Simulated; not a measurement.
# ZnTe3O: one candidate of a structure search, part 3 of 4

Where does this trial cell of ZnTe3O go when cell and atoms are let free?

DFT PBE, scalar-relativistic, plane waves, PAW.

**4. Relaxation on the finer mesh**

The end of the coarse run is made exact in the group found at a tolerance of 0.06 Å and reduced to its primitive cell.

The input, input.yaml:

```yaml
crystal:
  lattice:
    - [2.7860903142, -4.8359127452, 0.0]
    - [2.7860903142, 4.8359127452, 0.0]
    - [0.0, 0.0, 5.3992412815]
  atoms:
    - { symbol: Zn, position: [0.5, 0.5, 0.0] }
    - { symbol: Te, position: [0.5, 0.5, 0.5] }
    - { symbol: Te, position: [0.5, 0.0, 0.0] }
    - { symbol: Te, position: [0.0, 0.5, 0.0] }
    - { symbol: O, position: [0.0, 0.0, 0.5] }
basis:
  ecutwfc: 420
kpoints:
  mp_grid: { grid: [8, 8, 8] }
hamiltonian:
  xc: pbe
scf:
  occupations: { method: gaussian, width: 0.1 }
output:
  forces: true
  stress: true
  eigenvalues: true
  write_density: true
  write_potential: true
  elf: true
  volumetric_format: npy
relax:
  adjacent_minimum: "off"
  f_tol: 0.01
  max_steps: 80
  cell: { stress_tol: 0.05 }
```

The run is started by

```sh
$ dft run input.yaml --threads 1 --pin off --max-ram 2560MiB --backend cpu --events-out ev --progress --plain --runs-dir out
```

Log:

```text
Warning: RAYON_NUM_THREADS=1 ignored (pool sized by the plan → 1); use --threads N
Engine: dft, x86_64-unknown-linux-gnu
Pseudopotentials: kind: paw
Pseudopotential: Zn, paw, valence charge 12, recommended cutoff 420 eV (normal), Zn.paw
Pseudopotential: Te, paw, valence charge 16, recommended cutoff 420 eV (normal), Te.paw
Pseudopotential: O, paw, valence charge 6, recommended cutoff 420 eV (normal), O.paw
Functional definition: PBE
  parameter kappa = 0.804
  parameter beta = 0.06672455060314922
  exchange = pbe_x(kappa = kappa, mu = beta*pi^2/3)
  correlation = pbe_c(beta = beta)
Crystal: 5 atoms, lattice volume = 145.491 Å³
Basis set: ecut = 420 eV, 2863 PW (Γ), exchange–correlation on 80×80×80 points (8 copies of the dense FFT grid, shifted against one another)
Bands: 40, of which v1, the nominal top of the filled ones, is band 33 counted from 1 (32 counted from 0)
Symmetry: 8 space group operations
Space group: Cmmm (ITA 65), of the structure as read, at distance tolerance 5.3e-5 Å
k-points: 105 of 512
Non-local potential: Zn, projectors of the file, l = 0: 2, l = 1: 2, l = 2: 3, l = 3: 1
Non-local potential: Te, projectors of the file, l = 0: 2, l = 1: 2, l = 2: 2, l = 3: 2
Non-local potential: O, projectors of the file, l = 0: 2, l = 1: 2, l = 2: 1
PAW form: soft (Blöchl's): semilocal exchange-correlation on the pseudo side does not see the compensation charge
PAW one-centre angular grid: Zn, 590 points (default); XC on 64 Gauss nodes
PAW one-centre angular grid: Te, 590 points (default); XC on 64 Gauss nodes
PAW one-centre angular grid: O, 110 points (default); XC on 64 Gauss nodes
Initial density: superposition of atomic densities (neutral atoms: chi_scale 0, normalization atom), corrected by the library's trained network
Initial wavefunctions: pseudopotential atomic-orbital guess
Functional: x = pbe(κ = 0.804, μ = 0.2195149727645171), c = pbe(β = 0.06672455060314922)
SCF iter   1: F=—  HF=-24820.816913 eV  |F-HF|=—  |Δ(HF+E_count)|=         —  Δρ=4.47e-3  dr2=2.64e-2  ethr=1.77e-3  ⟨swp⟩=7.5  Hψ=18593  notcnv=0
preconditioner: auto → LDOS  [metal: Δε(μ)=0.001 eV  Ē_g=9.197 eV  σ=0.100 eV  W_gap=0.01  n_scr=28 (ndim 8)  ℏωp=18.5 eV  f_vac=0.095  D(μ)=5.32/eV (n_scr^D=40)  β→1.0]
SCF iter   2: F=—  HF=-24820.812933 eV  |F-HF|=—  |Δ(HF+E_count)|=   3.98e-3  Δρ=2.30e-3  dr2=8.03e-3  ethr=4.00e-5  ⟨swp⟩=2.2  Hψ=8387  notcnv=0  defer=21
SCF iter   3: F=—  HF=-24820.812095 eV  |F-HF|=—  |Δ(HF+E_count)|=   8.38e-4  Δρ=9.79e-4  dr2=9.72e-4  ethr=1.22e-5  ⟨swp⟩=3.0  Hψ=8493  notcnv=0  defer=21
SCF iter   4: F=—  HF=-24820.811792 eV  |F-HF|=—  |Δ(HF+E_count)|=   3.03e-4  Δρ=4.11e-4  dr2=2.04e-4  ethr=1.47e-6  ⟨swp⟩=2.0  Hψ=5304  notcnv=0  defer=21
SCF iter   5: F=—  HF=-24820.811747 eV  |F-HF|=—  |Δ(HF+E_count)|=   4.53e-5  Δρ=1.23e-4  dr2=3.84e-5  ethr=3.08e-7  ⟨swp⟩=2.0  Hψ=4655  notcnv=0  defer=21
SCF iter   6: F=—  HF=-24820.811745 eV  |F-HF|=—  |Δ(HF+E_count)|=   1.96e-6  Δρ=3.29e-5  dr2=3.15e-6  ethr=5.82e-8  ⟨swp⟩=2.3  Hψ=5186  notcnv=0  defer=21
SCF iter   7: F=-24820.811745 eV  HF=-24820.811745 eV  |F-HF|=4.89e-8  |Δ(HF+E_count)|=   3.15e-7  Δρ=6.63e-6  dr2=8.51e-8  ethr=1.52e-10  ⟨swp⟩=12.7  Hψ=32961  notcnv=0
SCF 1 converged in 7 iterations: F = -24820.811745 eV  dr2 = 8.51e-8
relax step   1: F+E_penalty+E_count = -24820.81174468 eV  Δ(F+E_penalty+E_count) = +0.000e0 eV  max|allowed force component| = 9.340e-29 eV/Å  Δτ_max = 0.0000 Å  P = -0.440 GPa  Ω = 145.491 Å³  (7 SCF iters, dr2 threshold 1.00e-7 eV, accepted)
Crystal: 5 atoms, lattice volume = 144.450 Å³
Basis set: ecut = 420 eV, 2807 PW (Γ), exchange–correlation on 80×80×80 points (8 copies of the dense FFT grid, shifted against one another)
Initial density: handed on by an earlier stage of this run
Initial wavefunctions: those handed on with the density
iter 1 solved again at ethr=2.53e-4 eV; its pass at ethr=3.10e-3 eV (dr2=1.67e-1 eV) is discarded
SCF iter   1: F=—  HF=-24820.889222 eV  |F-HF|=—  |Δ(HF+E_count)|=         —  Δρ=8.74e-3  dr2=1.65e-1  ethr=2.53e-4  ⟨swp⟩=1.2  Hψ=20873  notcnv=0
preconditioner: auto → LDOS  [metal: Δε(μ)=0.012 eV  Ē_g=9.325 eV  σ=0.100 eV  W_gap=0.07  n_scr=28 (ndim 8)  ℏωp=18.5 eV  f_vac=0.099  D(μ)=6.02/eV (n_scr^D=58)  β→1.0]
SCF iter   2: F=—  HF=-24820.876096 eV  |F-HF|=—  |Δ(HF+E_count)|=   1.31e-2  Δρ=2.37e-3  dr2=3.69e-3  ethr=2.50e-4  ⟨swp⟩=2.0  Hψ=4963  notcnv=0
SCF iter   3: F=—  HF=-24820.878509 eV  |F-HF|=—  |Δ(HF+E_count)|=   2.41e-3  Δρ=1.57e-3  dr2=2.83e-3  ethr=5.59e-6  ⟨swp⟩=3.0  Hψ=7039  notcnv=0
SCF iter   4: F=—  HF=-24820.877765 eV  |F-HF|=—  |Δ(HF+E_count)|=   7.44e-4  Δρ=6.86e-4  dr2=7.66e-4  ethr=4.29e-6  ⟨swp⟩=2.0  Hψ=5674  notcnv=0  defer=1
SCF iter   5: F=—  HF=-24820.877709 eV  |F-HF|=—  |Δ(HF+E_count)|=   5.65e-5  Δρ=1.32e-4  dr2=3.12e-5  ethr=1.16e-6  ⟨swp⟩=1.4  Hψ=4102  notcnv=0  defer=1
SCF iter   6: F=—  HF=-24820.877717 eV  |F-HF|=—  |Δ(HF+E_count)|=   7.74e-6  Δρ=5.40e-5  dr2=3.57e-6  ethr=4.73e-8  ⟨swp⟩=2.0  Hψ=6423  notcnv=0  defer=1
SCF iter   7: F=-24820.877716 eV  HF=-24820.877716 eV  |F-HF|=3.01e-7  |Δ(HF+E_count)|=   5.10e-7  Δρ=1.28e-5  dr2=2.70e-7  ethr=7.58e-10  ⟨swp⟩=14.0  Hψ=41894  notcnv=0
SCF 2 converged in 7 iterations: F = -24820.877716 eV  dr2 = 2.70e-7
relax step   2: F+E_penalty+E_count = -24820.87771588 eV  Δ(F+E_penalty+E_count) = -6.597e-2 eV  max|allowed force component| = 8.677e-30 eV/Å  Δτ_max = 0.0000 Å  P = +0.627 GPa  Ω = 144.450 Å³  energy of the carried Pulay correction = +1.723e-4 eV  (7 SCF iters, dr2 threshold 5.00e-7 eV, accepted)
Crystal: 5 atoms, lattice volume = 151.159 Å³
Basis set: ecut = 420 eV, 2955 PW (Γ), exchange–correlation on 80×80×80 points (8 copies of the dense FFT grid, shifted against one another)
iter 1 solved again at ethr=4.74e-4 eV; its pass at ethr=3.10e-3 eV (dr2=3.13e-1 eV) is discarded
SCF iter   1: F=—  HF=-24820.914122 eV  |F-HF|=—  |Δ(HF+E_count)|=         —  Δρ=1.04e-2  dr2=3.12e-1  ethr=4.74e-4  ⟨swp⟩=1.3  Hψ=24675  notcnv=0
preconditioner: auto → LDOS  [metal: Δε(μ)=0.004 eV  Ē_g=9.196 eV  σ=0.100 eV  W_gap=0.02  n_scr=28 (ndim 8)  ℏωp=18.1 eV  f_vac=0.119  D(μ)=4.73/eV (n_scr^D=28)  β→1.0]
SCF iter   2: F=—  HF=-24820.884948 eV  |F-HF|=—  |Δ(HF+E_count)|=   2.92e-2  Δρ=3.57e-3  dr2=2.54e-2  ethr=4.72e-4  ⟨swp⟩=2.1  Hψ=4801  notcnv=0
SCF iter   3: F=—  HF=-24820.890734 eV  |F-HF|=—  |Δ(HF+E_count)|=   5.79e-3  Δρ=1.59e-3  dr2=5.10e-3  ethr=3.84e-5  ⟨swp⟩=2.0  Hψ=7054  notcnv=0  defer=38
SCF iter   4: F=—  HF=-24820.890323 eV  |F-HF|=—  |Δ(HF+E_count)|=   4.11e-4  Δρ=7.45e-4  dr2=1.04e-3  ethr=7.73e-6  ⟨swp⟩=2.0  Hψ=5707  notcnv=0  defer=39
SCF iter   5: F=—  HF=-24820.890268 eV  |F-HF|=—  |Δ(HF+E_count)|=   5.55e-5  Δρ=1.42e-4  dr2=5.29e-5  ethr=1.58e-6  ⟨swp⟩=2.0  Hψ=5016  notcnv=0  defer=39
SCF iter   6: F=—  HF=-24820.890286 eV  |F-HF|=—  |Δ(HF+E_count)|=   1.82e-5  Δρ=5.67e-5  dr2=5.12e-6  ethr=8.01e-8  ⟨swp⟩=2.0  Hψ=6018  notcnv=0  defer=39
SCF iter   7: F=—  HF=-24820.890286 eV  |F-HF|=—  |Δ(HF+E_count)|=   9.52e-8  Δρ=1.99e-5  dr2=1.01e-6  ethr=7.75e-9  ⟨swp⟩=2.1  Hψ=5511  notcnv=0  defer=39
SCF iter   8: F=-24820.890286 eV  HF=-24820.890286 eV  |F-HF|=6.46e-8  |Δ(HF+E_count)|=   8.48e-9  Δρ=6.35e-6  dr2=8.68e-8  ethr=7.58e-10  ⟨swp⟩=14.7  Hψ=36328  notcnv=0
SCF 3 converged in 8 iterations: F = -24820.890286 eV  dr2 = 8.68e-8
relax step   3: F+E_penalty+E_count = -24820.89028584 eV  Δ(F+E_penalty+E_count) = -1.257e-2 eV  max|allowed force component| = 2.272e-29 eV/Å  Δτ_max = 0.0000 Å  P = -0.588 GPa  Ω = 151.159 Å³  energy of the carried Pulay correction = -5.032e-3 eV  (8 SCF iters, dr2 threshold 5.00e-7 eV, accepted)
[... 11 lines left out ...]
relax step   4: F+E_penalty+E_count = -24820.89953072 eV  Δ(F+E_penalty+E_count) = -9.245e-3 eV  max|allowed force component| = 1.065e-29 eV/Å  Δτ_max = 0.0000 Å  P = -0.073 GPa  Ω = 148.573 Å³  energy of the carried Pulay correction = -3.142e-3 eV  (6 SCF iters, dr2 threshold 5.00e-7 eV, accepted)
[... 11 lines left out ...]
relax step   5: F+E_penalty+E_count = -24820.90035037 eV  Δ(F+E_penalty+E_count) = -8.197e-4 eV  max|allowed force component| = 7.636e-29 eV/Å  Δτ_max = 0.0000 Å  P = -0.003 GPa  Ω = 148.171 Å³  energy of the carried Pulay correction = -2.837e-3 eV  (6 SCF iters, dr2 threshold 1.24e-7 eV, accepted)
[... 12 lines left out ...]
relax step   6: F+E_penalty+E_count = -24820.90786113 eV  Δ(F+E_penalty+E_count) = -7.511e-3 eV  max|allowed force component| = 8.393e-29 eV/Å  Δτ_max = 0.0000 Å  P = +0.061 GPa  Ω = 148.171 Å³  stress off target by 1.81e-1 GPa  SCF on the basis re-selected at this cell (its energy is not comparable with the rows above)  (8 SCF iters)
[... 12 lines left out ...]
relax step   7: F+E_penalty+E_count = -24820.90812217 eV  Δ(F+E_penalty+E_count) = -2.610e-4 eV  max|allowed force component| = 1.171e-29 eV/Å  Δτ_max = 0.0000 Å  P = +0.062 GPa  Ω = 148.619 Å³  energy of the carried Pulay correction = -3.681e-4 eV  (6 SCF iters, dr2 threshold 8.20e-8 eV, accepted)
[... 8 lines left out ...]
relax step   8: F+E_penalty+E_count = -24820.90806022 eV  Δ(F+E_penalty+E_count) = +6.195e-5 eV  max|allowed force component| = 1.136e-29 eV/Å  Δτ_max = 0.0000 Å  P = +0.004 GPa  Ω = 148.810 Å³  energy of the carried Pulay correction = -4.960e-4 eV  (4 SCF iters, dr2 threshold 4.00e-8 eV, accepted)
iter 1 solved again at ethr=1.64e-6 eV; its pass at ethr=3.10e-3 eV (dr2=1.08e-3 eV) is discarded
SCF iter   1: F=—  HF=-24820.907938 eV  |F-HF|=—  |Δ(HF+E_count)|=         —  Δρ=1.03e-4  dr2=7.35e-7  ethr=1.64e-6  ⟨swp⟩=3.0  Hψ=28238  notcnv=0
eigensolver tolerance schedule: the retry pair's looser diagonalisation over-reported the residual by 1468.83 of it (diagonalisation noise at 3.47 of the residual, at the tolerance the schedule requests for it); recorded, not acted on — ethr = c·dr2/N_el stays at c = 1.0e-1
preconditioner: auto → LDOS  [metal: Δε(μ)=0.010 eV  Ē_g=9.249 eV  σ=0.100 eV  W_gap=0.06  n_scr=28 (ndim 8)  ℏωp=18.3 eV  f_vac=0.114  D(μ)=5.55/eV (n_scr^D=38)  β→1.0]
SCF iter   2: F=—  HF=-24820.908584 eV  |F-HF|=—  |Δ(HF+E_count)|=   6.46e-4  Δρ=1.64e-5  dr2=4.17e-7  ethr=1.11e-9  ⟨swp⟩=3.2  Hψ=8812  notcnv=0
SCF iter   3: F=—  HF=-24820.908584 eV  |F-HF|=—  |Δ(HF+E_count)|=   2.57e-7  Δρ=4.87e-6  dr2=2.09e-8  ethr=6.31e-10  ⟨swp⟩=2.0  Hψ=5640  notcnv=0
SCF iter   4: F=—  HF=-24820.908584 eV  |F-HF|=—  |Δ(HF+E_count)|=   2.28e-7  Δρ=4.25e-6  dr2=1.76e-8  ethr=3.17e-11  ⟨swp⟩=2.0  Hψ=5747  notcnv=0
SCF iter   5: F=—  HF=-24820.908584 eV  |F-HF|=—  |Δ(HF+E_count)|=   1.62e-8  Δρ=1.29e-6  dr2=2.96e-9  ethr=2.67e-11  ⟨swp⟩=2.0  Hψ=5276  notcnv=0
SCF iter   6: F=-24820.908584 eV  HF=-24820.908584 eV  |F-HF|=1.93e-10  |Δ(HF+E_count)|=  3.35e-10  Δρ=1.47e-7  dr2=2.30e-11  ethr=1.00e-12  ⟨swp⟩=6.1  Hψ=22367  notcnv=0
SCF 9 converged in 6 iterations: F = -24820.908584 eV  dr2 = 2.30e-11
relax step   9: F+E_penalty+E_count = -24820.90858436 eV  Δ(F+E_penalty+E_count) = -5.241e-4 eV  max|allowed force component| = 1.065e-29 eV/Å  Δτ_max = 0.0000 Å  P = +0.004 GPa  Ω = 148.810 Å³  stress off target by 1.33e-2 GPa  SCF on the basis re-selected at this cell (its energy is not comparable with the rows above)  (6 SCF iters)
basis re-selected at this cell: Δ(F+E_penalty+E_count) = -5.241e-4 eV, ΔP = +0.000 GPa vs the last step (what re-selecting the basis moved, of the pressure what is left beyond the Pulay correction that the steps carried, after the strain that the cell walked since its last selection, with what the two solves' SCF thresholds leave and, on support functions, any second-order correction that the steps lacked; it is no measure of the basis error at this ecutwfc). This SCF's stress stands 1.33e-2 GPa from its target on what of the cell is left free (relax.cell.stress_tol is 5.00e-2 GPa) and its largest allowed force component is 1.06e-29 eV/Å (relax.f_tol is 1.00e-2 eV/Å): within both
SCF converged after 6 iterations
Free energy (F): -24820.908584 eV
Harris-Foulkes:  -24820.908584 eV  (|F-HF|=1.93e-10)
Internal energy: -24820.880852 eV  (E = F + TS)
E sigma→0 (E₀):  -24820.894718 eV
Entropy (-TS):   -0.027732 eV (-5.546 meV/atom)
Fermi energy:    5.984226 eV
--- Per-component energies (eV) ---
  E_band       = -927.078786
  E_kinetic    = 838.383733
  E_local      = -6986.331563  (includes V_loc(G=0)·N_el)
  E_nonlocal   = -268.470654
  E_hartree    = 3755.968861
  E_xc         = -579.236444
  E_vxc        = -452.063348  (∫ρ·V_xc dr)
  E_paw        = -15971.307741  (= ΣΔE_a)
  E_vpaw       = -1570.536032  (= ΣTr[D̂ρ^β])
  E_aug_tail   = 0.001327  (compensation charges beyond the density's cutoff)
  E_ewald      = -5609.888371
  E_smearing   = -0.027732  (= −TS)
  E_closure    = 0.000000  (closes the sum)
  Σ components = -24820.908584   (vs F -24820.908584, Δ=0.00e0)
--- Forces (eV/Å), atoms counted from 1 ---
  atom   1  Zn    -0.00000000    -0.00000000     0.00000000
  atom   2  Te     0.00000000     0.00000000     0.00000000
  atom   3  Te     0.00000000     0.00000000     0.00000000
  atom   4  Te    -0.00000000     0.00000000     0.00000000
  atom   5  O     -0.00000000    -0.00000000     0.00000000
  max |Σ_I F_I| component: 9.86e-30 eV/Å
--- Stress (GPa, compression-positive) ---
        0.001050       0.000000       0.000000
        0.000000       0.013269      -0.000000
        0.000000      -0.000000      -0.001740
  P = ⅓ Tr σ = 0.0042 GPa (0.042 kbar)
--- Band table (eV; the first three rows and the last of 105) ---
  k-point 0: bands = ["-31.5445", "-31.3044", "-31.2995", "-31.1720", "-31.1660", "-31.1128", "-31.0791", "-31.0767", "-31.0646", "-31.0635", "-31.0471", "-31.0263", "-30.9859", "-30.8677", "-30.8633", "-9.5612", "-7.4300", "-4.5093", "-2.6535", "-1.0600", "-1.0352", "-1.0296", "-0.8397", "-0.7944", "-0.5997", "1.8476", "1.8802", "2.3455", "4.4423", "4.4719", "4.9463", "5.2896", "5.7240", "6.0929", "6.6699", "9.0501", "10.2310", "10.5627", "10.9560", "12.7803"]
  k-point 1: bands = ["-31.5445", "-31.3044", "-31.2995", "-31.1720", "-31.1660", "-31.1128", "-31.0791", "-31.0767", "-31.0646", "-31.0635", "-31.0471", "-31.0263", "-30.9859", "-30.8676", "-30.8633", "-9.5591", "-7.4246", "-4.4953", "-2.6509", "-1.0644", "-1.0354", "-1.0340", "-0.9131", "-0.7939", "-0.5917", "1.8018", "1.9142", "2.3777", "3.7868", "4.8587", "5.2447", "5.2627", "5.8226", "6.0455", "6.6135", "9.0077", "10.4621", "10.6851", "11.1878", "12.7230"]
  k-point 2: bands = ["-31.5445", "-31.3044", "-31.2995", "-31.1720", "-31.1660", "-31.1128", "-31.0791", "-31.0767", "-31.0646", "-31.0634", "-31.0470", "-31.0263", "-30.9859", "-30.8675", "-30.8633", "-9.5540", "-7.4112", "-4.4598", "-2.6446", "-1.0914", "-1.0745", "-1.0445", "-1.0358", "-0.7927", "-0.5728", "1.7260", "2.0033", "2.4594", "3.2964", "4.6381", "5.1318", "5.5015", "5.9536", "6.4840", "6.7368", "8.9144", "10.7498", "11.3522", "11.7226", "12.7010"]
  k-point 104: bands = ["-31.5445", "-31.3044", "-31.2994", "-31.1720", "-31.1660", "-31.1128", "-31.0790", "-31.0767", "-31.0646", "-31.0634", "-31.0468", "-31.0263", "-30.9859", "-30.8673", "-30.8633", "-9.5435", "-7.2772", "-4.3660", "-2.4961", "-1.6467", "-1.3413", "-1.1567", "-1.1260", "-1.0639", "-0.5822", "0.4312", "2.0702", "2.5078", "5.2719", "5.3367", "5.6966", "6.3010", "6.4185", "6.4534", "8.8613", "9.1114", "9.7632", "10.1792", "10.7752", "11.2432"]
--- Relaxed structure (7 steps of the walk, 7 accepted, 2 SCFs on fresh bases) ---
  F+E_penalty+E_count = -24820.90858436 eV   max|allowed force component| = 1.065e-29 eV/Å   (the final SCF, on the basis selected at the relaxed cell)
  cell:  # Å, volume = 148.8097 Å³
    - [2.6464501573326475, -5.210009613250311, -4.379684150730935e-33]
    - [2.6464501573326475, 5.210009613250311, 9.786845323464278e-33]
    - [6.03026806137474e-33, 7.908384082051706e-33, 5.396337228822861]
  atoms:
    - { symbol: Zn, position: [0.5, 0.5, -1.8158453404813392e-34] }
    - { symbol: Te, position: [0.5, 0.5, 0.5] }
    - { symbol: Te, position: [0.5, 4.749280712615226e-67, 1.556120377723727e-34] }
    - { symbol: Te, position: [-4.055761675830182e-67, 0.5, 1.595134857107916e-34] }
    - { symbol: O, position: [1.0967370520388093e-36, -4.877098847808991e-36, 0.5] }
```

It took 6 min on 1 thread of Intel Xeon Platinum 8259CL at 2.50GHz (Skylake/Cascade Lake), shared host; peak memory 0.78 GiB.

Step by step:

| step | E - E(step 1) (eV/cell) | largest force component (eV/Å) | pressure (GPa) | volume (Å³) |
| --- | --- | --- | --- | --- |
| 1 | 0.0000 | 0.0000 | -0.44 | 145.49 |
| 2 | -0.0660 | 0.0000 | 0.63 | 144.45 |
| 3 | -0.0785 | 0.0000 | -0.59 | 151.16 |
| 4 | -0.0878 | 0.0000 | -0.07 | 148.57 |
| 5 | -0.0886 | 0.0000 | 0.00 | 148.17 |
| 6 | -0.0961 | 0.0000 | 0.06 | 148.17 |
| 7 | -0.0964 | 0.0000 | 0.06 | 148.62 |
| 8 | -0.0963 | 0.0000 | 0.00 | 148.81 |
| 9 | -0.0968 | 0.0000 | 0.00 | 148.81 |

Step 1 is the start. Steps 6, 9 each repeat the geometry before them on a plane-wave basis chosen anew, so the energy can jump there without any move.

Lengths and angles in the start's conventional setting:

|  | before | after | change |
| --- | --- | --- | --- |
| a (Å) | 5.572 | 5.293 | -5.0 % |
| b (Å) | 9.672 | 10.420 | +7.7 % |
| c (Å) | 5.399 | 5.396 | -0.1 % |
| volume (Å³/atom) | 29.10 | 29.76 | +2.3 % |
| shortest distance (Å) | 2.700 | 2.646 | -2.0 % |
| space group (0.01 Å) | Cmmm | Cmmm | same |

The run keeps the 8 symmetry operations of the start, so it could not have lowered the symmetry.

Axes a, b and c in the maps are those of this run's conventional cell (a, b, c = 5.293, 10.420, 5.396 Å).

Density in a lattice plane of the grid's cell (edges 5.29 and 5.40 Å, at 0.000 of the third edge), which holds Zn and Te and O.

Values in e/Å³, 12 rows by 12 columns:
```
 0.01  0.01  0.02  0.07  0.31  1.92  7.32  1.92  0.31  0.07  0.02  0.01
 0.02  0.02  0.02  0.05  0.14  0.36  0.55  0.36  0.14  0.05  0.02  0.02
 0.07  0.05  0.04  0.06  0.14  0.28  0.36  0.28  0.14  0.06  0.04  0.05
 0.49  0.30  0.12  0.11  0.27  0.62  0.95  0.62  0.27  0.11  0.12  0.30
 4.02  1.64  0.33  0.21  0.54  3.51  8.05  3.51  0.54  0.21  0.33  1.64
 7.64  3.33  0.52  0.27  0.85  8.24 17.52  8.24  0.85  0.27  0.52  3.33
 4.02  1.64  0.33  0.21  0.54  3.51  8.05  3.51  0.54  0.21  0.33  1.64
 0.49  0.30  0.12  0.11  0.27  0.62  0.95  0.62  0.27  0.11  0.12  0.30
 0.07  0.05  0.04  0.06  0.14  0.28  0.36  0.28  0.14  0.06  0.04  0.05
 0.02  0.02  0.02  0.05  0.14  0.36  0.55  0.36  0.14  0.05  0.02  0.02
 0.01  0.01  0.02  0.07  0.31  1.92  7.32  1.92  0.31  0.07  0.02  0.01
 0.01  0.01  0.03  0.09  0.50  7.45 45.94  7.45  0.50  0.09  0.03  0.01
```
Columns run along the first of these edges and rows up along the second, over one cell in 12 and 12 even steps from the bottom left corner. Atoms in the plane (fractional): Zn at (0.50, 0.00), Te at (0.50, 0.50), O at (0.00, 0.50).

ELF in the same plane.

Values, 12 rows by 12 columns:
```
0.01 0.01 0.05 0.15 0.18 0.09 0.03 0.09 0.18 0.15 0.05 0.01
0.04 0.02 0.03 0.11 0.20 0.20 0.20 0.20 0.20 0.11 0.03 0.02
0.36 0.20 0.06 0.11 0.37 0.57 0.62 0.57 0.37 0.11 0.06 0.20
0.79 0.65 0.23 0.20 0.48 0.54 0.54 0.54 0.48 0.20 0.23 0.65
0.83 0.81 0.46 0.28 0.42 0.26 0.10 0.26 0.42 0.28 0.46 0.81
0.31 0.68 0.55 0.31 0.39 0.07 0.30 0.07 0.39 0.31 0.55 0.68
0.83 0.81 0.46 0.28 0.42 0.26 0.10 0.26 0.42 0.28 0.46 0.81
0.79 0.65 0.23 0.20 0.48 0.54 0.54 0.54 0.48 0.20 0.23 0.65
0.36 0.20 0.06 0.11 0.37 0.57 0.62 0.57 0.37 0.11 0.06 0.20
0.04 0.02 0.03 0.11 0.20 0.20 0.20 0.20 0.20 0.11 0.03 0.02
0.01 0.01 0.05 0.15 0.18 0.09 0.03 0.09 0.18 0.15 0.05 0.01
0.00 0.01 0.07 0.16 0.18 0.02 0.00 0.02 0.18 0.16 0.07 0.01
```
Columns run along the first of these edges and rows up along the second, over one cell in 12 and 12 even steps from the bottom left corner. Atoms in the plane (fractional): Zn at (0.50, 0.00), Te at (0.50, 0.50), O at (0.00, 0.50).

Both are smooth fields of the valence electrons: close to the nuclei they are not physical.

The highest ELF values outside the cores: 0.88 beside O, off the lines to its neighbours, 0.6 Å from O; 0.79 beside Te, off the lines to its neighbours, 1.4 Å from Te; 0.66 on the Te–Zn line, 1.2 Å from Te.

(Continued in part 4 of 4.)
